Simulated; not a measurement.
Below is the output of a Python script on the Python package of the program (0.2.0) that makes a ladder of basis sets of GeO (charge -1). Write a script that gives it. Use (for the species named): Hartree-Fock, cc-pVDZ basis, multiplicity 2. The script varies basis: cc-pVDZ, cc-pVTZ, cc-pVQZ.

The script reads `geo.xyz`:
```text
2

Ge    0.00000    0.00000    0.00000
O     0.00000    0.00000    1.86000
```

```console
$ python geo_basis.py
cc-pVDZ          41 orbitals  reference   -2150.154341 Ha  total   -2150.154341 Ha
cc-pVTZ          73 orbitals  reference   -2150.261466 Ha  total   -2150.261466 Ha
cc-pVQZ         123 orbitals  reference   -2150.275987 Ha  total   -2150.275987 Ha
cc-pVDZ        lies    3.3102 eV above cc-pVQZ
cc-pVTZ        lies    0.3951 eV above cc-pVQZ
cc-pVQZ        lies    0.0000 eV above cc-pVQZ
```

One script that gives this output:

`geo_basis.py`
```python
# -*- coding: utf-8 -*-
"""Basis-set convergence for GeO(-)."""

import warnings

import dft


def main():
    warnings.simplefilter("ignore", dft.DeckWarning)

    mol = dft.Crystal.molecule_from_extxyz("geo.xyz")

    job = (
        mol.calculation()
        .functional("hf")
        .charge(-1)
        .spin("collinear", total=1)
        .scf(lower_state_search="off")
    )

    energies = {}
    for basis in ["cc-pVDZ", "cc-pVTZ", "cc-pVQZ"]:
        summary = job.basis(gaussian=basis).run(threads=1).report
        size = summary["n_frozen"] + summary["n_occupied"][0] + summary["n_virtual"][0]
        energies[basis] = (summary["reference_energy_ev"] / 27.211386246, summary["free_energy_ev"] / 27.211386246)
        print(f"{basis:14s} {size:4d} orbitals  reference {energies[basis][0]:14.6f} Ha  total {energies[basis][1]:14.6f} Ha")

    last = energies["cc-pVQZ"][1]
    for basis, (_, total) in energies.items():
        print(f"{basis:14s} lies {27.211386 * (total - last):9.4f} eV above cc-pVQZ")


if __name__ == "__main__":
    main()
```

Against cc-pVDZ: cc-pVTZ -107.1 mHa and cc-pVQZ -121.6 mHa. The last step alone is -14.52 mHa.

Reading the output:
- The settings weren't tested for convergence.
- The geometry is a force-field or estimated start, not a minimum of this method, and the last set is no limit. Much of the fall in a total is atomic energy, which cancels in bond and reaction energies.
- The species is open-shell (spin multiplicity 2).
- The expectation value of S² is noticeably off S(S+1) in at least one run, so that state is spin-contaminated.
- The spin state was assumed, and another may lie lower.
- Anions want diffuse functions, which this basis lacks.
- Wall time of the script: 3.4 s on 1 thread of Arm Neoverse V2, with other jobs on the host, peak memory 0.28 GiB.

(A comment or docstring line of the script was reworded after the run, the code is as it ran; lines on the test bed's own set-up are left out of the output.)
